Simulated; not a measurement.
# Numerical settings for At⁸¹⁺

Aim: see which numerical settings matter for the astatine ion At81+. Each run changes a setting or two against a run with the defaults. The defaults are a mesh step of 0.008 in ln r, a mesh end at 40 bohr or more, Anderson mixing 0.5 over 9 steps and a tight residual threshold, with the energy settled to 1e-9 hartree as well; every run has a cap on iterations.

The numbers are computed with a radial shooting solver on a logarithmic mesh, Libxc functionals (scalar-relativistic Kohn-Sham, PBE, spin-polarised, spherical densities, point nucleus), except any that are marked as measured or tabulated.

## (1) What is computed

- element: astatine (Z = 85)
- charge: +81
- electrons: 4
- configuration: [He] 2s2

The outer shells:

At⁸¹⁺
```
[He] core
2s [↑↓]
```

In the logs a row gives level, spin channel, occupation and eigenvalue; Etot, Ekin, Encl (electron-nucleus), Eh (Hartree) and Exc are energies, all in hartree; err is the last residual, it the number of iterations.

## (2) Default settings

The run's settings:

```text
Z 85
configuration [He] 2s2
relativity scalar-relativistic
functional pbe,pbe
spin polarised
nucleus point
c 137.035999084
max_iterations 98
```

On the command line:

```console
$ python run_ks.py task.json out
```

All runs below come from this command, one after another.

Log:

```text
1s      1   1.0000       -3922.65489072
2s      1   1.0000        -980.16121520
1s      2   1.0000       -3922.65489072
2s      2   1.0000        -980.16121520
Etot -10021.374953642939
Ekin 12614.424715406856
Encl -22790.87347648239
Eh 238.22196521598488
Exc -83.14815778339033
err 1.0583187970932337e-08
it 11
```

It took 0.09 s on 1 thread of Arm Neoverse N1, shared host; peak memory 0.23 GiB.

2s is the highest filled level (-26672 eV).

Sizes of the orbitals, from the radial functions (bohr):

```csv
level,occupation,energy (eV),<r>,outermost maximum (interpolated),90 % within,nodes
1s,2,-106741,0.01522,0.00928,0.0280,0
2s,2,-26672,0.06191,0.0530,0.0959,1
```

Radial density 4πr²ρ:

```csv
r (bohr),4πr²ρ (e/bohr)
0.000652,7.897
0.000863,11.81
0.00114,17.45
0.00151,25.39
0.00200,36.16
0.00264,50.11
0.00350,66.92
0.00463,85.08
0.00613,101.3
0.00811,110.5
0.0107,107.2
0.0142,89.20
0.0188,61.95
0.0248,38.52
0.0329,30.47
0.0435,34.78
0.0575,35.07
0.0761,22.87
0.101,8.320
0.133,1.446
0.176,0.09706
```

## (3) Mesh step in ln r 0.012

Settings, as their differences from step 2:

```diff
@@ -7,2 +7,3 @@
 c 137.035999084
+mesh_step 0.012
 max_iterations 98
```

Log:

```text
1s      1   1.0000       -3922.65489072
2s      1   1.0000        -980.16121520
1s      2   1.0000       -3922.65489072
2s      2   1.0000        -980.16121520
Etot -10021.37495364004
Ekin 12614.42471540404
Encl -22790.87347647646
Eh 238.22196521569492
Exc -83.14815778331536
err 1.0582878013786181e-08
it 11
```

Run time: 0.06 s. Hardware: 1 thread of Arm Neoverse N1, shared host; peak memory 0.23 GiB.

Change of E against the default run: under 1e-4 mhartree.

## (4) Mesh step in ln r 0.12

Settings, as their differences from step 3:

```diff
@@ -7,3 +7,3 @@
 c 137.035999084
-mesh_step 0.012
+mesh_step 0.12
 max_iterations 98
```

Log:

```text
2s      1   1.0000       -3963.07928753
2s      2   1.0000       -3963.07928753
Etot -26676.8404085019
Ekin -8411.198934295033
Encl -18328.482065822514
Eh 125.74259076184279
Exc -62.90199914619492
err 8.524653706232792e-09
it 98
```

Run time: 0.23 s. Hardware: 1 thread of Arm Neoverse N1, shared host; peak memory 0.23 GiB.

An occupied level is unbound or could not be solved, so this is no valid solution, whatever the residual; it is left out below.

## (5) Mesh step in ln r 0.05

Settings, as their differences from step 4:

```diff
@@ -7,3 +7,3 @@
 c 137.035999084
-mesh_step 0.12
+mesh_step 0.05
 max_iterations 98
```

Log:

```text
1s      1   1.0000       -3922.65489162
2s      1   1.0000        -980.16120661
1s      2   1.0000       -3922.65489162
2s      2   1.0000        -980.16120661
Etot -10021.374939666071
Ekin 12614.424815405164
Encl -22790.873563499597
Eh 238.22196634381334
Exc -83.14815791545101
err 1.0564403712338571e-08
it 11
```

It took 0.02 s on 1 thread of Arm Neoverse N1, shared host; peak memory 0.23 GiB.

Change of E against the default run: +0.01398 mhartree.

## (6) Mesh end (bohr) 2

Settings, as their differences from step 5:

```diff
@@ -7,3 +7,3 @@
 c 137.035999084
-mesh_step 0.05
+mesh_end 2
 max_iterations 98
```

Log:

```text
1s      1   1.0000       -3922.65489072
2s      1   1.0000        -980.16121520
1s      2   1.0000       -3922.65489072
2s      2   1.0000        -980.16121520
Etot -10021.374953642873
Ekin 12614.424718341332
Encl -22790.87347941679
Eh 238.22196521597033
Exc -83.148157783385
err 1.0583310236880657e-08
it 11
```

Wall time 0.08 s (1 thread of Arm Neoverse N1, shared host); peak memory 0.23 GiB.

Change of E against the default run: under 1e-4 mhartree.

## (7) Mesh end (bohr) 20

Settings, as their differences from step 6:

```diff
@@ -7,3 +7,3 @@
 c 137.035999084
-mesh_end 2
+mesh_end 20
 max_iterations 98
```

Log:

```text
1s      1   1.0000       -3922.65489072
2s      1   1.0000        -980.16121520
1s      2   1.0000       -3922.65489072
2s      2   1.0000        -980.16121520
Etot -10021.374953642857
Ekin 12614.424719449313
Encl -22790.87348052475
Eh 238.22196521596487
Exc -83.14815778338303
err 1.0583191833357198e-08
it 11
```

Wall time 0.08 s (1 thread of Arm Neoverse N1, shared host); peak memory 0.23 GiB.

Change of E against the default run: under 1e-4 mhartree.

## (8) Residual threshold 0.001

Settings, as their differences from step 7:

```diff
@@ -7,3 +7,3 @@
 c 137.035999084
-mesh_end 20
+threshold 0.001
 max_iterations 98
```

Log:

```text
1s      1   1.0000       -3922.65489075
2s      1   1.0000        -980.16121518
1s      2   1.0000       -3922.65489075
2s      2   1.0000        -980.16121518
Etot -10021.374953643279
Ekin 12614.424715610137
Encl -22790.873476690373
Eh 238.22196522140626
Exc -83.14815778444927
err 1.4063441884876637e-07
it 7
```

It took 0.06 s on 1 thread of Arm Neoverse N1, shared host; peak memory 0.23 GiB.

Change of E against the default run: under 1e-4 mhartree.

## (9) Residual threshold 0.1

Settings, as their differences from step 8:

```diff
@@ -7,3 +7,3 @@
 c 137.035999084
-threshold 0.001
+threshold 0.1
 max_iterations 98
```

Log:

```text
1s      1   1.0000       -3922.65489075
2s      1   1.0000        -980.16121518
1s      2   1.0000       -3922.65489075
2s      2   1.0000        -980.16121518
Etot -10021.374953643279
Ekin 12614.424715610137
Encl -22790.873476690373
Eh 238.22196522140626
Exc -83.14815778444927
err 1.4063441884876637e-07
it 7
```

Run time: 0.06 s. Hardware: 1 thread of Arm Neoverse N1, shared host; peak memory 0.23 GiB.

Change of E against the default run: under 1e-4 mhartree.

## (10) Mixing 0.2

Settings, as their differences from step 9:

```diff
@@ -7,3 +7,3 @@
 c 137.035999084
-threshold 0.1
+mixing 0.2
 max_iterations 98
```

Log:

```text
1s      1   1.0000       -3922.65489073
2s      1   1.0000        -980.16121521
1s      2   1.0000       -3922.65489073
2s      2   1.0000        -980.16121521
Etot -10021.374953643313
Ekin 12614.424715405376
Encl -22790.87347648114
Eh 238.22196521582697
Exc -83.14815778337424
err 1.7620811283744122e-10
it 13
```

Run time: 0.1 s. Hardware: 1 thread of Arm Neoverse N1, shared host; peak memory 0.23 GiB.

Change of E against the default run: under 1e-4 mhartree.

## (11) Mixing history 1, mixing 0.05

Settings, as their differences from step 10:

```diff
@@ -7,3 +7,4 @@
 c 137.035999084
-mixing 0.2
+history 1
+mixing 0.05
 max_iterations 98
```

Log:

```text
1s      1   1.0000       -3923.36423152
2s      1   1.0000        -980.47112228
1s      2   1.0000       -3923.36423152
2s      2   1.0000        -980.47112228
Etot -10021.39101599324
Ekin 12615.72593130621
Encl -22792.204539328486
Eh 238.24126451666302
Exc -83.15367248762665
err 0.5715197908562495
it 98
```

Wall time 0.73 s (1 thread of Arm Neoverse N1, shared host); peak memory 0.23 GiB.

The run did not meet its threshold, so it is not used.

## (12) Mixing history 1, mixing 0.8

Settings, as their differences from step 11:

```diff
@@ -8,3 +8,3 @@
 history 1
-mixing 0.05
+mixing 0.8
 max_iterations 98
```

Log:

```text
1s      1   1.0000       -3922.65489074
2s      1   1.0000        -980.16121521
1s      2   1.0000       -3922.65489074
2s      2   1.0000        -980.16121521
Etot -10021.37495364439
Ekin 12614.424715419129
Encl -22790.873476496163
Eh 238.22196521608487
Exc -83.1481577834414
err 8.513301312325507e-09
it 16
```

It took 0.11 s on 1 thread of Arm Neoverse N1, shared host; peak memory 0.23 GiB.

Change of E against the default run: under 1e-4 mhartree.

## (13) Mixing history 3

Settings, as their differences from step 12:

```diff
@@ -7,4 +7,3 @@
 c 137.035999084
-history 1
-mixing 0.8
+history 3
 max_iterations 98
```

Log:

```text
1s      1   1.0000       -3922.65489074
2s      1   1.0000        -980.16121521
1s      2   1.0000       -3922.65489074
2s      2   1.0000        -980.16121521
Etot -10021.37495364327
Ekin 12614.424715418183
Encl -22790.87347649404
Eh 238.22196521601376
Exc -83.14815778342746
err 4.67718942261522e-09
it 10
```

Run time: 0.08 s. Hardware: 1 thread of Arm Neoverse N1, shared host; peak memory 0.23 GiB.

Change of E against the default run: under 1e-4 mhartree.

## (14) Iteration cap 2

Settings, as their differences from step 13:

```diff
@@ -7,3 +7,2 @@
 c 137.035999084
-history 3
-max_iterations 98
+max_iterations 2
```

Log:

```text
1s      1   1.0000       -3997.98981650
2s      1   1.0000       -1012.74473196
1s      2   1.0000       -3997.98981650
2s      2   1.0000       -1012.74473196
Etot -10022.648816820021
Ekin 12754.176602761472
Encl -22933.359240814912
Eh 240.27020492951291
Exc -83.73638369609435
err 60.74976827807411
it 2
```

Run time: 0.02 s. Hardware: 1 thread of Arm Neoverse N1, shared host; peak memory 0.23 GiB.

Not converged, so its numbers are not used.

## (15) What came out

```csv
setting,mesh points,iterations,converged,change of E (mhartree),time
Default settings,2476,11,yes,0,0.09 s
mesh step in ln r 0.012,1651,11,yes,0,0.06 s
mesh step in ln r 0.12,166,98,no,-,0.23 s
mesh step in ln r 0.05,397,11,yes,+0.01398,0.02 s
mesh end (bohr) 2,2102,11,yes,0,0.08 s
mesh end (bohr) 20,2390,11,yes,0,0.08 s
residual threshold 0.001,2476,7,yes,0,0.06 s
residual threshold 0.1,2476,7,yes,0,0.06 s
mixing 0.2,2476,13,yes,0,0.1 s
"mixing history 1, mixing 0.05",2476,98,no,-,0.73 s
"mixing history 1, mixing 0.8",2476,16,yes,0,0.11 s
mixing history 3,2476,10,yes,0,0.08 s
iteration cap 2,2476,2,no,-,0.02 s
```

A zero stands for a change under the printed digits. No run that converges misses the default energy by more than 1 mhartree. Not converged or rejected: mesh step in ln r 0.12; mixing history 1, mixing 0.05; iteration cap 2.
